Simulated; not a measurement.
# La2LuN3: one candidate of a structure search, part 3 of 4

Aim: relax a trial structure of La2LuN3 and see where it ends.

DFT PBE, scalar-relativistic, plane waves, PAW. The steps go on from the part before.

## Step 4: Another rough relaxation

The end of the coarse run is made exact in the group found at a tolerance of 0.06 Å and reduced to its primitive cell.

input.yaml

```yaml
crystal:
  lattice:
    - [6.436383236, 0.0, 0.0]
    - [-3.218191618, 5.5740713908, 0.0]
    - [0.0, 0.0, 3.3428453449]
  atoms:
    - { symbol: La, position: [0.3333333333, 0.6666666667, 0.0] }
    - { symbol: La, position: [0.6666666667, 0.3333333333, 0.0] }
    - { symbol: Lu, position: [0.0, 0.0, 0.0] }
    - { symbol: "N", position: [0.5, 0.0, 0.5] }
    - { symbol: "N", position: [0.5, 0.5, 0.5] }
    - { symbol: "N", position: [0.0, 0.5, 0.5] }
basis:
  ecutwfc: 420
kpoints:
  mp_grid: { grid: [3, 3, 6] }
hamiltonian:
  xc: pbe
scf:
  occupations: { method: gaussian, width: 0.1 }
  lower_state_search: "off"
output:
  forces: true
  stress: true
  eigenvalues: true
relax:
  adjacent_minimum: "off"
  f_tol: 0.04
  max_steps: 70
  cell: { stress_tol: 0.4 }
```

On the command line:

```sh
$ dft run input.yaml --threads 1 --pin off --max-ram 2560MiB --backend cpu --events-out ev --progress --plain --runs-dir out
```

The log of the run:

```text
Warning: RAYON_NUM_THREADS=1 ignored (pool sized by the plan → 1); use --threads N
Engine: dft, aarch64-unknown-linux-gnu
Pseudopotentials: kind: paw
Pseudopotential: La, paw, valence charge 11, recommended cutoff 420 eV (normal), La.paw
Pseudopotential: Lu, paw, valence charge 25, recommended cutoff 420 eV (normal), Lu.paw
Pseudopotential: N, paw, valence charge 5, recommended cutoff 420 eV (normal), N.paw
Functional definition: PBE
  parameter kappa = 0.804
  parameter beta = 0.06672455060314922
  exchange = pbe_x(kappa = kappa, mu = beta*pi^2/3)
  correlation = pbe_c(beta = beta)
Crystal: 6 atoms, lattice volume = 119.931 Å³
Basis set: ecut = 420 eV, 2327 PW (Γ), exchange–correlation on 90×90×48 points (8 copies of the dense FFT grid, shifted against one another)
Bands: 38, of which v1, the nominal top of the filled ones, is band 31 counted from 1 (30 counted from 0)
Symmetry: 24 space group operations
Space group: P6/mmm (ITA 191), of the structure as read, at distance tolerance 4.9e-5 Å
k-points: 12 of 54
Non-local potential: La, projectors of the file, l = 0: 3, l = 1: 2, l = 2: 2, l = 3: 3
Non-local potential: Lu, projectors of the file, l = 0: 3, l = 1: 2, l = 2: 2, l = 3: 3
Non-local potential: N, projectors of the file, l = 0: 2, l = 1: 2, l = 2: 1
PAW form: soft (Blöchl's): semilocal exchange-correlation on the pseudo side does not see the compensation charge
PAW one-centre angular grid: La, 590 points (default); XC on 64 Gauss nodes
PAW one-centre angular grid: Lu, 590 points (default); XC on 64 Gauss nodes
PAW one-centre angular grid: N, 110 points (default); XC on 64 Gauss nodes
Initial density: superposition of atomic densities (neutral atoms: chi_scale 0, normalization atom), corrected by the library's trained network
Initial wavefunctions: pseudopotential atomic-orbital guess
Functional: x = pbe(κ = 0.804, μ = 0.2195149727645171), c = pbe(β = 0.06672455060314922)
SCF iter   1: F=—  HF=-28385.371813 eV  |F-HF|=—  |Δ(HF+E_count)|=         —  Δρ=1.02e-2  dr2=1.40e-1  ethr=1.77e-3  ⟨swp⟩=10.6  Hψ=2355  notcnv=0
preconditioner: auto → Kerker (q_TF=auto, 2.444 Å⁻¹)  [metal: Δε(μ)=0.009 eV  Ē_g=9.003 eV  σ=0.100 eV  W_gap=0.05  n_scr=32 (ndim 8)  ℏωp=24.0 eV  f_vac=0.000  D(μ)=8.51/eV (n_scr^D=98)]
SCF iter   2: F=—  HF=-28385.355199 eV  |F-HF|=—  |Δ(HF+E_count)|=   1.66e-2  Δρ=5.16e-3  dr2=4.22e-2  ethr=2.26e-4  ⟨swp⟩=2.2  Hψ=863  notcnv=0  defer=5
SCF iter   3: F=—  HF=-28385.356512 eV  |F-HF|=—  |Δ(HF+E_count)|=   1.31e-3  Δρ=2.38e-3  dr2=7.75e-3  ethr=6.81e-5  ⟨swp⟩=2.1  Hψ=847  notcnv=0  defer=6
SCF iter   4: F=—  HF=-28385.348223 eV  |F-HF|=—  |Δ(HF+E_count)|=   8.29e-3  Δρ=9.53e-4  dr2=1.23e-3  ethr=1.25e-5  ⟨swp⟩=3.0  Hψ=1059  notcnv=0  defer=12
SCF iter   5: F=—  HF=-28385.348159 eV  |F-HF|=—  |Δ(HF+E_count)|=   6.48e-5  Δρ=4.58e-4  dr2=2.59e-4  ethr=1.99e-6  ⟨swp⟩=2.4  Hψ=774  notcnv=0  defer=13
SCF iter   6: F=—  HF=-28385.348158 eV  |F-HF|=—  |Δ(HF+E_count)|=   7.69e-7  Δρ=8.83e-5  dr2=9.84e-6  ethr=4.18e-7  ⟨swp⟩=1.6  Hψ=518  notcnv=0  defer=13
SCF iter   7: F=—  HF=-28385.348236 eV  |F-HF|=—  |Δ(HF+E_count)|=   7.79e-5  Δρ=4.15e-5  dr2=9.04e-7  ethr=1.59e-8  ⟨swp⟩=2.3  Hψ=829  notcnv=0  defer=13
SCF iter   8: F=—  HF=-28385.348236 eV  |F-HF|=—  |Δ(HF+E_count)|=   6.54e-7  Δρ=1.29e-5  dr2=7.21e-8  ethr=1.61e-10  ⟨swp⟩=13.2  Hψ=3132  notcnv=0
SCF iter   9: F=-28385.348236 eV  HF=-28385.348236 eV  |F-HF|=1.18e-9  |Δ(HF+E_count)|=   9.18e-9  Δρ=2.38e-6  dr2=5.22e-9  ethr=1.16e-10  ⟨swp⟩=5.2  Hψ=1929  notcnv=0
SCF 1 converged in 9 iterations: F = -28385.348236 eV  dr2 = 5.22e-9
relax step   1: F+E_penalty+E_count = -28385.34823638 eV  Δ(F+E_penalty+E_count) = +0.000e0 eV  max|allowed force component| = 1.060e-18 eV/Å  Δτ_max = 0.0000 Å  P = -0.005 GPa  Ω = 119.931 Å³  (9 SCF iters, dr2 threshold 1.00e-7 eV, accepted)
Crystal: 6 atoms, lattice volume = 120.399 Å³
Basis set: ecut = 420 eV, 2363 PW (Γ), exchange–correlation on 90×90×48 points (8 copies of the dense FFT grid, shifted against one another)
Initial density: handed on by an earlier stage of this run
Initial wavefunctions: those handed on with the density
iter 1 solved again at ethr=1.51e-4 eV; its pass at ethr=3.10e-3 eV (dr2=9.38e-2 eV) is discarded
SCF iter   1: F=—  HF=-28385.342546 eV  |F-HF|=—  |Δ(HF+E_count)|=         —  Δρ=5.70e-3  dr2=9.56e-2  ethr=1.51e-4  ⟨swp⟩=2.1  Hψ=3465  notcnv=0
preconditioner: auto → Kerker (q_TF=auto, 2.443 Å⁻¹)  [metal: Δε(μ)=0.062 eV  Ē_g=9.026 eV  σ=0.100 eV  W_gap=0.32  n_scr=32 (ndim 8)  ℏωp=23.9 eV  f_vac=0.000  D(μ)=5.86/eV (n_scr^D=68)]
SCF iter   2: F=—  HF=-28385.331822 eV  |F-HF|=—  |Δ(HF+E_count)|=   1.07e-2  Δρ=2.86e-3  dr2=2.33e-2  ethr=1.51e-4  ⟨swp⟩=1.2  Hψ=497  notcnv=0
SCF iter   3: F=—  HF=-28385.328617 eV  |F-HF|=—  |Δ(HF+E_count)|=   3.21e-3  Δρ=7.59e-4  dr2=5.90e-4  ethr=3.76e-5  ⟨swp⟩=2.1  Hψ=774  notcnv=0
SCF iter   4: F=—  HF=-28385.327877 eV  |F-HF|=—  |Δ(HF+E_count)|=   7.39e-4  Δρ=5.60e-4  dr2=3.87e-4  ethr=9.52e-7  ⟨swp⟩=3.1  Hψ=1094  notcnv=0
SCF iter   5: F=—  HF=-28385.327832 eV  |F-HF|=—  |Δ(HF+E_count)|=   4.54e-5  Δρ=2.21e-4  dr2=1.00e-4  ethr=6.25e-7  ⟨swp⟩=3.4  Hψ=1054  notcnv=0
SCF iter   6: F=—  HF=-28385.327821 eV  |F-HF|=—  |Δ(HF+E_count)|=   1.11e-5  Δρ=7.79e-5  dr2=1.34e-5  ethr=1.62e-7  ⟨swp⟩=2.1  Hψ=765  notcnv=0
SCF iter   7: F=—  HF=-28385.327822 eV  |F-HF|=—  |Δ(HF+E_count)|=   9.22e-7  Δρ=2.64e-5  dr2=1.02e-6  ethr=2.17e-8  ⟨swp⟩=2.6  Hψ=820  notcnv=0
SCF iter   8: F=-28385.327822 eV  HF=-28385.327822 eV  |F-HF|=7.45e-9  |Δ(HF+E_count)|=   7.84e-8  Δρ=5.27e-6  dr2=4.61e-8  ethr=9.68e-10  ⟨swp⟩=13.4  Hψ=3340  notcnv=0
SCF 2 converged in 8 iterations: F = -28385.327822 eV  dr2 = 4.61e-8
relax step   2: F+E_penalty+E_count = -28385.32782199 eV  Δ(F+E_penalty+E_count) = +2.041e-2 eV  max|allowed force component| = 1.253e-18 eV/Å  Δτ_max = 0.0000 Å  P = +0.549 GPa  Ω = 120.399 Å³  energy of the carried Pulay correction = -5.314e-4 eV  (8 SCF iters, dr2 threshold 6.00e-7 eV, rejected (line search))
Crystal: 6 atoms, lattice volume = 120.255 Å³
Basis set: ecut = 420 eV, 2375 PW (Γ), exchange–correlation on 90×90×48 points (8 copies of the dense FFT grid, shifted against one another)
iter 1 solved again at ethr=5.00e-5 eV; its pass at ethr=3.10e-3 eV (dr2=3.10e-2 eV) is discarded
SCF iter   1: F=—  HF=-28385.361202 eV  |F-HF|=—  |Δ(HF+E_count)|=         —  Δρ=3.50e-3  dr2=3.18e-2  ethr=5.00e-5  ⟨swp⟩=2.0  Hψ=3173  notcnv=0
preconditioner: auto → Kerker (q_TF=auto, 2.443 Å⁻¹)  [metal: Δε(μ)=0.042 eV  Ē_g=9.043 eV  σ=0.100 eV  W_gap=0.23  n_scr=32 (ndim 8)  ℏωp=23.9 eV  f_vac=0.000  D(μ)=7.27/eV (n_scr^D=68)]
SCF iter   2: F=—  HF=-28385.357117 eV  |F-HF|=—  |Δ(HF+E_count)|=   4.08e-3  Δρ=1.85e-3  dr2=9.31e-3  ethr=5.00e-5  ⟨swp⟩=1.2  Hψ=462  notcnv=0
SCF iter   3: F=—  HF=-28385.355521 eV  |F-HF|=—  |Δ(HF+E_count)|=   1.60e-3  Δρ=4.10e-4  dr2=1.85e-4  ethr=1.50e-5  ⟨swp⟩=2.0  Hψ=699  notcnv=0
SCF iter   4: F=—  HF=-28385.355372 eV  |F-HF|=—  |Δ(HF+E_count)|=   1.50e-4  Δρ=3.15e-4  dr2=1.15e-4  ethr=2.99e-7  ⟨swp⟩=3.0  Hψ=1084  notcnv=0
SCF iter   5: F=—  HF=-28385.355342 eV  |F-HF|=—  |Δ(HF+E_count)|=   2.91e-5  Δρ=1.30e-4  dr2=3.33e-5  ethr=1.85e-7  ⟨swp⟩=2.9  Hψ=903  notcnv=0
SCF iter   6: F=—  HF=-28385.355406 eV  |F-HF|=—  |Δ(HF+E_count)|=   6.33e-5  Δρ=4.55e-5  dr2=4.39e-6  ethr=5.37e-8  ⟨swp⟩=2.3  Hψ=741  notcnv=0
SCF iter   7: F=—  HF=-28385.355404 eV  |F-HF|=—  |Δ(HF+E_count)|=   1.72e-6  Δρ=1.79e-5  dr2=4.75e-7  ethr=7.07e-9  ⟨swp⟩=2.1  Hψ=774  notcnv=0
SCF iter   8: F=—  HF=-28385.355404 eV  |F-HF|=—  |Δ(HF+E_count)|=   8.00e-8  Δρ=3.45e-6  dr2=1.73e-8  ethr=7.67e-10  ⟨swp⟩=2.8  Hψ=909  notcnv=0
SCF iter   9: F=—  HF=-28385.355404 eV  |F-HF|=—  |Δ(HF+E_count)|=   1.21e-8  Δρ=1.45e-6  dr2=2.78e-9  ethr=6.19e-12  ⟨swp⟩=9.1  Hψ=2990  notcnv=0
SCF iter  10: F=-28385.355404 eV  HF=-28385.355404 eV  |F-HF|=1.24e-10  |Δ(HF+E_count)|=  2.91e-11  Δρ=5.16e-7  dr2=3.98e-10  ethr=4.49e-12  ⟨swp⟩=5.1  Hψ=1849  notcnv=0
SCF 3 converged in 10 iterations: F = -28385.355404 eV  dr2 = 3.98e-10
relax step   3: F+E_penalty+E_count = -28385.35540412 eV  Δ(F+E_penalty+E_count) = -7.168e-3 eV  max|allowed force component| = 1.096e-18 eV/Å  Δτ_max = 0.0000 Å  P = +0.040 GPa  Ω = 120.255 Å³  energy of the carried Pulay correction = -4.123e-4 eV  (10 SCF iters, accepted)
Initial wavefunctions: pseudopotential atomic-orbital guess (no wavefunctions were taken with the density)
iter 1 solved again at ethr=1.01e-6 eV; its pass at ethr=3.10e-3 eV (dr2=6.25e-4 eV) is discarded
SCF iter   1: F=—  HF=-28385.355556 eV  |F-HF|=—  |Δ(HF+E_count)|=         —  Δρ=4.54e-5  dr2=1.60e-7  ethr=1.01e-6  ⟨swp⟩=3.8  Hψ=3594  notcnv=0
eigensolver tolerance schedule: the retry pair's looser diagonalisation over-reported the residual by 3907.57 of it (diagonalisation noise at an unbounded share of the residual, at the tolerance the schedule requests for it); recorded, not acted on — ethr = c·dr2/N_el stays at c = 1.0e-1
preconditioner: auto → Kerker (q_TF=auto, 2.443 Å⁻¹)  [metal: Δε(μ)=0.062 eV  Ē_g=9.030 eV  σ=0.100 eV  W_gap=0.34  n_scr=32 (ndim 8)  ℏωp=23.9 eV  f_vac=0.000  D(μ)=7.24/eV (n_scr^D=68)]
SCF iter   2: F=—  HF=-28385.355630 eV  |F-HF|=—  |Δ(HF+E_count)|=   7.37e-5  Δρ=2.39e-5  dr2=4.67e-8  ethr=2.58e-10  ⟨swp⟩=4.0  Hψ=1421  notcnv=0
SCF iter   3: F=—  HF=-28385.355633 eV  |F-HF|=—  |Δ(HF+E_count)|=   2.80e-6  Δρ=1.75e-6  dr2=2.20e-9  ethr=7.53e-11  ⟨swp⟩=2.0  Hψ=797  notcnv=0
iter 4 did not close the SCF: its close was put off for the readings that it lacked (scf_convergence_deferred on its scf_iter line)
SCF iter   4: F=-28385.355633 eV  HF=-28385.355633 eV  |F-HF|=1.03e-9  |Δ(HF+E_count)|=   1.78e-9  Δρ=1.03e-6  dr2=7.31e-10  ethr=3.54e-12  ⟨swp⟩=3.0  Hψ=1020  notcnv=0
iter 5 did not close the SCF: its close was put off for the readings that it lacked (scf_convergence_deferred on its scf_iter line)
SCF iter   5: F=-28385.355633 eV  HF=-28385.355633 eV  |F-HF|=2.18e-11  |Δ(HF+E_count)|=  1.60e-10  Δρ=3.80e-7  dr2=1.01e-10  ethr=1.18e-12  ⟨swp⟩=2.9  Hψ=869  notcnv=0
SCF iter   6: F=-28385.355633 eV  HF=-28385.355633 eV  |F-HF|=7.28e-12  |Δ(HF+E_count)|=  2.91e-11  Δρ=1.45e-7  dr2=1.99e-11  ethr=1.00e-12  ⟨swp⟩=5.0  Hψ=1982  notcnv=0
SCF 4 converged in 6 iterations: F = -28385.355633 eV  dr2 = 1.99e-11
relax step   4: F+E_penalty+E_count = -28385.35563265 eV  Δ(F+E_penalty+E_count) = -2.285e-4 eV  max|allowed force component| = 9.999e-19 eV/Å  Δτ_max = 0.0000 Å  P = +0.046 GPa  Ω = 120.255 Å³  stress off target by 1.05e-1 GPa  SCF on the basis re-selected at this cell (its energy is not comparable with the rows above)  (6 SCF iters)
basis re-selected at this cell: Δ(F+E_penalty+E_count) = -2.285e-4 eV, ΔP = +0.006 GPa vs the last step (what re-selecting the basis moved, of the pressure what is left beyond the Pulay correction that the steps carried, after the strain that the cell walked since its last selection, with what the two solves' SCF thresholds leave and, on support functions, any second-order correction that the steps lacked; it is no measure of the basis error at this ecutwfc). This SCF's stress stands 1.05e-1 GPa from its target on what of the cell is left free (relax.cell.stress_tol is 4.00e-1 GPa) and its largest allowed force component is 1.00e-18 eV/Å (relax.f_tol is 4.00e-2 eV/Å): within both
SCF converged after 6 iterations
Free energy (F): -28385.355633 eV
Harris-Foulkes:  -28385.355633 eV  (|F-HF|=7.28e-12)
Internal energy: -28385.319419 eV  (E = F + TS)
E sigma→0 (E₀):  -28385.337526 eV
Entropy (-TS):   -0.036214 eV (-6.036 meV/atom)
Fermi energy:    10.645621 eV
--- Per-component energies (eV) ---
  E_band       = -107.066503
  E_kinetic    = 1181.434103
  E_local      = -8748.680313  (includes V_loc(G=0)·N_el)
  E_nonlocal   = 909.073082
  E_hartree    = 3579.179965
  E_xc         = -674.526829
  E_vxc        = -778.915612  (∫ρ·V_xc dr)
  E_paw        = -18587.083005  (= ΣΔE_a)
  E_vpaw       = 171.661739  (= ΣTr[D̂ρ^β])
  E_aug_tail   = 0.000311  (compensation charges beyond the density's cutoff)
  E_ewald      = -6044.716733
  E_smearing   = -0.036214  (= −TS)
  E_closure    = 0.000000  (closes the sum)
  Σ components = -28385.355633   (vs F -28385.355633, Δ=0.00e0)
--- Forces (eV/Å), atoms counted from 1 ---
  atom   1  La    -0.00000000     0.00000000     0.00000000
  atom   2  La     0.00000000    -0.00000000    -0.00000000
  atom   3  Lu    -0.00000000     0.00000000     0.00000000
  atom   4  N      0.00000000    -0.00000000     0.00000000
  atom   5  N      0.00000000     0.00000000     0.00000000
  atom   6  N      0.00000000    -0.00000000     0.00000000
  max |Σ_I F_I| component: 7.23e-20 eV/Å
--- Stress (GPa, compression-positive) ---
        0.104654      -0.000000       0.000000
        0.000000       0.104654       0.000000
        0.000000       0.000000      -0.071749
  P = ⅓ Tr σ = 0.0459 GPa (0.459 kbar)
--- Band table (eV; the first three rows and the last of 12) ---
  k-point 0: bands = ["-47.3548", "-19.7556", "-19.5993", "-18.0370", "-18.0370", "-17.6291", "-5.1148", "-5.1148", "-3.5016", "-3.5016", "-2.6762", "-2.3879", "-1.4375", "0.7962", "0.7962", "3.9288", "3.9294", "3.9596", "3.9596", "3.9670", "3.9670", "4.0223", "7.8754", "7.9268", "8.2954", "8.2954", "9.3572", "9.3572", "10.3683", "10.5472", "10.5472", "10.5553", "11.1295", "11.9340", "11.9340", "13.2560", "14.0831", "14.0831"]
  k-point 1: bands = ["-47.3509", "-19.6837", "-19.5339", "-18.0283", "-18.0283", "-17.7182", "-4.8835", "-4.8835", "-3.9707", "-3.3995", "-3.3995", "-3.0599", "-0.3026", "0.3246", "0.3246", "3.9293", "3.9301", "3.9639", "3.9639", "3.9697", "3.9697", "4.0022", "8.3309", "8.3309", "8.4187", "8.9668", "9.3810", "9.3810", "9.9532", "9.9532", "10.1625", "10.5086", "11.5078", "12.0865", "12.0865", "13.4828", "13.4828", "13.8881"]
  k-point 2: bands = ["-47.3431", "-19.5340", "-19.3984", "-18.0109", "-18.0109", "-17.8921", "-5.3483", "-4.2772", "-4.2772", "-4.1720", "-3.1822", "-3.1822", "-0.7319", "-0.7319", "0.8335", "3.9303", "3.9314", "3.9576", "3.9576", "3.9708", "3.9915", "3.9915", "7.9584", "7.9584", "8.3118", "9.5398", "9.5398", "9.5441", "9.5441", "10.7826", "10.7995", "10.8261", "12.4371", "12.4371", "12.4986", "12.6532", "12.6532", "13.9189"]
  k-point 11: bands = ["-47.3392", "-19.3939", "-19.3939", "-18.0005", "-18.0005", "-17.9770", "-5.3870", "-5.3870", "-3.8835", "-3.4479", "-3.4479", "-2.9840", "-1.4198", "-0.0444", "-0.0444", "3.9317", "3.9320", "3.9524", "3.9524", "3.9570", "4.0032", "4.0032", "8.5572", "8.6655", "8.8462", "8.8462", "9.2142", "9.2142", "9.3213", "10.3189", "10.3189", "10.9451", "11.8182", "11.8182", "12.4233", "12.4233", "14.2774", "14.2774"]
--- Relaxed structure (3 steps of the walk, 2 accepted, 1 SCFs on fresh bases) ---
  F+E_penalty+E_count = -28385.35563265 eV   max|allowed force component| = 9.999e-19 eV/Å   (the final SCF, on the basis selected at the relaxed cell)
  cell:  # Å, volume = 120.2549 Å³
    - [6.469821620852336, -8.726686000573761e-35, 0.0]
    - [-3.234910810426168, 5.603029881611935, 0.0]
    - [0.0, 0.0, 3.317322371765219]
  atoms:
    - { symbol: La, position: [0.3333333333333333, 0.6666666666666667, 0.0] }
    - { symbol: La, position: [0.6666666666666667, 0.33333333333333337, 0.0] }
    - { symbol: Lu, position: [2.690891846477595e-36, -2.286942934245941e-37, 0.0] }
    - { symbol: N, position: [0.49999999999999994, -2.545629921890151e-36, 0.5] }
    - { symbol: N, position: [0.5, 0.5, 0.5] }
    - { symbol: N, position: [2.7755575615628914e-17, 0.5, 0.5] }
```

Run time: 44 s. Hardware: 1 thread of Arm Neoverse N1, shared host; peak memory 0.42 GiB.

Relaxation path:

```csv
step,E - E(step 1) (eV/cell),largest force component (eV/Å),pressure (GPa),volume (Å³)
1,0.0000,0.0000,-0.01,119.93
2,0.0204,0.0000,0.55,120.40
3,-0.0072,0.0000,0.04,120.25
4,-0.0074,0.0000,0.05,120.25
```

Step 1 is the start. Step 4 repeats the geometry before it on a plane-wave basis chosen anew for that cell, so its energy need not be comparable with the rows above. Step 2 was tried and not accepted.

|  | before | after | change |
| --- | --- | --- | --- |
| a (Å) | 6.436 | 6.470 | +0.5 % |
| b (Å) | 6.436 | 6.470 | +0.5 % |
| c (Å) | 3.343 | 3.317 | -0.8 % |
| volume (Å³/atom) | 19.99 | 20.04 | +0.3 % |
| shortest distance (Å) | 2.499 | 2.498 | -0.1 % |
| space group (0.01 Å) | P6/mmm | P6/mmm | same |

Forces and stress were held to the start's 24 operations: a distortion of lower symmetry was not tested.

(Part 3 of 4 ends here.)
